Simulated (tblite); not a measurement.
# One shape, several levels: C4H7B (SMILES C#CCBC)

Wanted: a comparison of 3 runs (GFN2-xTB, GFN1-xTB, IPEA1-xTB) of C4H7B. 

The calculation is run with tblite 0.8.0.

5 further runs of the same task are left out: 5 set aside as unsound or not needed.

### 1 The molecule

C4H7B has 12 atoms, charge 0, and is taken as a singlet. SMILES: `C#CCBC`. The coordinates come from a GFN2-xTB relaxation. This is one conformer, not always the lowest.

Bond lengths: C1–C2 1.197 Å, C2–C3 1.447 Å, C3–B4 1.582 Å, B4–C5 1.567 Å, C1–H6 1.049 Å, C3–H7 1.096 Å, C3–H8 1.097 Å, B4–H9 1.174 Å, C5–H10 1.088 Å, C5–H11 1.092 Å, C5–H12 1.088 Å. Some angles: C1–C2–C3 179.3°, C2–C3–B4 116.5°, C3–B4–C5 122.0°, C2–C1–H6 179.4°, C2–C3–H7 108.4°, C2–C3–H8 108.2°, B4–C3–H7 109.8°, B4–C3–H8 108.1°, C3–B4–H9 117.5°, C5–B4–H9 120.5°.

### 2 A calculation of the kind “dissociation” at GFN2-xTB (run 1)

File start.xyz:

```xyz
12

C     -0.050900     2.004970     1.420050
C     -0.050270     0.817590     1.269920
C     -0.037160    -0.616230     1.074930
B     -0.000420    -1.123390    -0.422740
C      0.095100    -0.133470    -1.633330
H     -0.062230     3.044910     1.556470
H     -0.904200    -1.044020     1.590920
H      0.837840    -1.024900     1.595050
H     -0.066440    -2.281160    -0.604230
H      0.642140    -0.537470    -2.482750
H     -0.918820     0.057650    -1.990710
H      0.515370     0.835530    -1.373570
```

File xtb_job.py:

```python
# GFN2-xTB bond snapping energies
import json
import numpy as np
from tblite.interface import Calculator
from tblite.interface import symbols_to_numbers

symbols = list(map(str, np.loadtxt("start.xyz", skiprows=2, usecols=0, dtype=str, ndmin=1)))
numbers = np.array(symbols_to_numbers(symbols))
positions = np.loadtxt("start.xyz", skiprows=2, usecols=(1, 2, 3), ndmin=2) / 0.5291772

def run(atoms, charge, uhf):
    xtb = Calculator("GFN2-xTB", numbers[atoms], positions[atoms], charge=charge, uhf=uhf)
    xtb.set("verbosity", 0)
    return xtb.singlepoint()

result = run(list(range(len(numbers))), 0, 0)
a, b = [0, 1, 2, 3, 4, 6, 7, 8, 9, 10, 11], [5]  # atoms on either side of the bond
channels = [[0, 1, 0, 1], [1, 0, -1, 0]]  # charge and unpaired electrons of a, then of b
print(f"whole molecule: E = {result.get('energy'):.8f} Eh")
print("fragment a:", " ".join(symbols[i] for i in a), "  fragment b:", " ".join(symbols[i] for i in b))
de = []
for qa, na, qb, nb in channels:
    ea, eb = run(a, qa, na).get("energy"), run(b, qb, nb).get("energy")
    de.append(float(ea + eb - result.get("energy")))
    print(f"a({qa:+d}, {na}) + b({qb:+d}, {nb}): E(a) = {ea:.6f}, E(b) = {eb:.6f} Eh, snapping energy {de[-1] * 627.5095:.3f} kcal/mol")
out = {k: np.asarray(result.get(k)).tolist() for k in ("energy", "gradient", "charges", "dipole", "orbital-energies", "orbital-occupations")}
out.update(symbols=symbols, positions=(positions * 0.529177210903).tolist(), snap=de)
json.dump(out, open("results.json", "w"))
```

Command:

```
$ python xtb_job.py
```

What it wrote:

```text
whole molecule: E = -13.27495873 Eh
fragment a: C C C B C H H H H H H   fragment b: H
a(+0, 1) + b(+0, 1): E(a) = -12.648661, E(b) = -0.393483 Eh, snapping energy 146.093 kcal/mol
a(+1, 0) + b(-1, 0): E(a) = -12.152728, E(b) = -0.610747 Eh, snapping energy 320.961 kcal/mol
```

It took 0.31 s on 1 thread of Intel Xeon at 2.50GHz (Skylake/Cascade Lake), shared host.

### 3 A calculation of the kind “dissociation” at GFN1-xTB (run 2)

File xtb_job.py:

```python
import json
import numpy as np
from tblite.interface import Calculator

symbols = ["C", "C", "C", "B", "C", "H", "H", "H", "H", "H", "H", "H"]
numbers = np.array([6, 6, 6, 5, 6, 1, 1, 1, 1, 1, 1, 1])
positions = np.array([
    [-0.050900, 2.004970, 1.420050],
    [-0.050270, 0.817590, 1.269920],
    [-0.037160, -0.616230, 1.074930],
    [-0.000420, -1.123390, -0.422740],
    [0.095100, -0.133470, -1.633330],
    [-0.062230, 3.044910, 1.556470],
    [-0.904200, -1.044020, 1.590920],
    [0.837840, -1.024900, 1.595050],
    [-0.066440, -2.281160, -0.604230],
    [0.642140, -0.537470, -2.482750],
    [-0.918820, 0.057650, -1.990710],
    [0.515370, 0.835530, -1.373570],
]) / 0.52917721  # angstrom to bohr

def run(atoms, charge, uhf):
    xtb = Calculator("GFN1-xTB", numbers[atoms], positions[atoms], charge=charge, uhf=uhf)
    xtb.set("verbosity", 0)
    return xtb.singlepoint()

wfn = run(list(range(len(numbers))), 0, 0)
a, b = [1, 2, 3, 4, 6, 7, 8, 9, 10, 11], [0, 5]  # atoms on either side of the bond
channels = [[0, 1, 0, 1], [1, 0, -1, 0], [-1, 0, 1, 0]]  # charge and unpaired electrons of a, then of b
print(f"whole molecule: E = {wfn.get('energy'):.8f} Eh")
print("fragment a:", " ".join(symbols[i] for i in a), "  fragment b:", " ".join(symbols[i] for i in b))
de = []
for qa, na, qb, nb in channels:
    ea, eb = run(a, qa, na).get("energy"), run(b, qb, nb).get("energy")
    de.append(float(ea + eb - wfn.get("energy")))
    print(f"a({qa:+d}, {na}) + b({qb:+d}, {nb}): E(a) = {ea:.6f}, E(b) = {eb:.6f} Eh, snapping energy {de[-1] * 27.211386:.3f} eV")
out = {k: np.asarray(wfn.get(k)).tolist() for k in ("energy", "gradient", "charges", "dipole", "orbital-energies", "orbital-occupations")}
out.update(symbols=symbols, positions=(positions * 0.529177210903).tolist(), snap=de)
json.dump(out, open("results.json", "w"))
```

Command:

```
$ python xtb_job.py
```

What it wrote:

```text
whole molecule: E = -13.55733774 Eh
fragment a: C C B C H H H H H H   fragment b: C H
a(+0, 1) + b(+0, 1): E(a) = -10.745585, E(b) = -2.374951 Eh, snapping energy 11.886 eV
a(+1, 0) + b(-1, 0): E(a) = -10.273676, E(b) = -2.554640 Eh, snapping energy 19.838 eV
a(-1, 0) + b(+1, 0): E(a) = -10.927537, E(b) = -1.768786 Eh, snapping energy 23.429 eV
```

Run time: 0.38 s. Hardware: 1 thread of Intel Xeon at 2.50GHz (Skylake/Cascade Lake), shared host.

### 4 A calculation of the kind “dissociation” at IPEA1-xTB (run 3)

File input.xyz:

```xyz
12
start geometry
C     -0.050900     2.004970     1.420050
C     -0.050270     0.817590     1.269920
C     -0.037160    -0.616230     1.074930
B     -0.000420    -1.123390    -0.422740
C      0.095100    -0.133470    -1.633330
H     -0.062230     3.044910     1.556470
H     -0.904200    -1.044020     1.590920
H      0.837840    -1.024900     1.595050
H     -0.066440    -2.281160    -0.604230
H      0.642140    -0.537470    -2.482750
H     -0.918820     0.057650    -1.990710
H      0.515370     0.835530    -1.373570
```

File run.py:

```python
import json
import numpy as np
from tblite.interface import Calculator
from tblite.interface import symbols_to_numbers

symbols = list(map(str, np.loadtxt("input.xyz", skiprows=2, usecols=0, dtype=str, ndmin=1)))
numbers = np.array(symbols_to_numbers(symbols))
positions = np.loadtxt("input.xyz", skiprows=2, usecols=(1, 2, 3), ndmin=2) / 0.529177210903

def run(atoms, charge, uhf):
    calculator = Calculator("IPEA1-xTB", numbers[atoms], positions[atoms], charge=charge, uhf=uhf)
    calculator.set("verbosity", 0)
    calculator.add("spin-polarization", 1.0)
    return calculator.singlepoint()

res = run(list(range(len(numbers))), 0, 0)
a, b = [0, 1, 2, 3, 4, 6, 7, 8, 9, 10, 11], [5]  # atoms on either side of the bond
channels = [[0, 1, 0, 1], [1, 0, -1, 0]]  # charge and unpaired electrons of a, then of b
print(f"whole molecule: E = {res.get('energy'):.8f} Eh")
print("fragment a:", " ".join(symbols[i] for i in a), "  fragment b:", " ".join(symbols[i] for i in b))
de = []
for qa, na, qb, nb in channels:
    ea, eb = run(a, qa, na).get("energy"), run(b, qb, nb).get("energy")
    de.append(float(ea + eb - res.get("energy")))
    print(f"a({qa:+d}, {na}) + b({qb:+d}, {nb}): E(a) = {ea:.6f}, E(b) = {eb:.6f} Eh, snapping energy {de[-1] * 2625.4996:.3f} kJ/mol")
out = {k: np.asarray(res.get(k)).tolist() for k in ("energy", "gradient", "charges", "dipole", "orbital-energies", "orbital-occupations")}
out.update(symbols=symbols, positions=(positions * 0.529177210903).tolist(), snap=de)
json.dump(out, open("results.json", "w"))
```

Command:

```
$ python run.py
```

What it wrote:

```text
whole molecule: E = -15.05377916 Eh
fragment a: C C C B C H H H H H H   fragment b: H
a(+0, 1) + b(+0, 1): E(a) = -14.328102, E(b) = -0.422487 Eh, snapping energy 796.026 kJ/mol
a(+1, 0) + b(-1, 0): E(a) = -13.780720, E(b) = -0.620929 Eh, snapping energy 1712.167 kJ/mol
```

Run time: 0.38 s. Hardware: 1 thread of Intel Xeon at 2.50GHz (Skylake/Cascade Lake), shared host.

### 5 The series

```tsv
run	level	spin polarization	energy (Eh)	dipole moment (D)	HOMO energy (eV)	LUMO energy (eV)	wall time
1	GFN2-xTB	–	-13.274959	0.50	-10.42	-6.47	0.31 s
2	GFN1-xTB	–	-13.557338	0.51	-11.72	-7.37	0.38 s
3	IPEA1-xTB	1	-15.053779	0.25	-11.83	-6.93	0.38 s
```

### 6 Summary of results

| quantity | value |
| --- | --- |
| run 3: total energy | -15.05378 Eh |
| run 3: dipole moment | 0.25 D |
| run 3: HOMO energy | -11.83 eV |
| run 3: LUMO energy | -6.93 eV |
| run 3: HOMO–LUMO gap | 4.90 eV |
| run 3: largest force on an atom | 0.634 eV/Å |

What this shows: The dipole moment (its size) runs from 0.25 D (IPEA1-xTB) to 0.51 D (GFN1-xTB). The HOMO–LUMO gap runs from 3.95 eV (GFN2-xTB) to 4.90 eV (IPEA1-xTB). Force-field and semi-empirical energies have zeros of their own, so their totals don't compare. All runs together took 1.1 s, the longest 0.38 s.
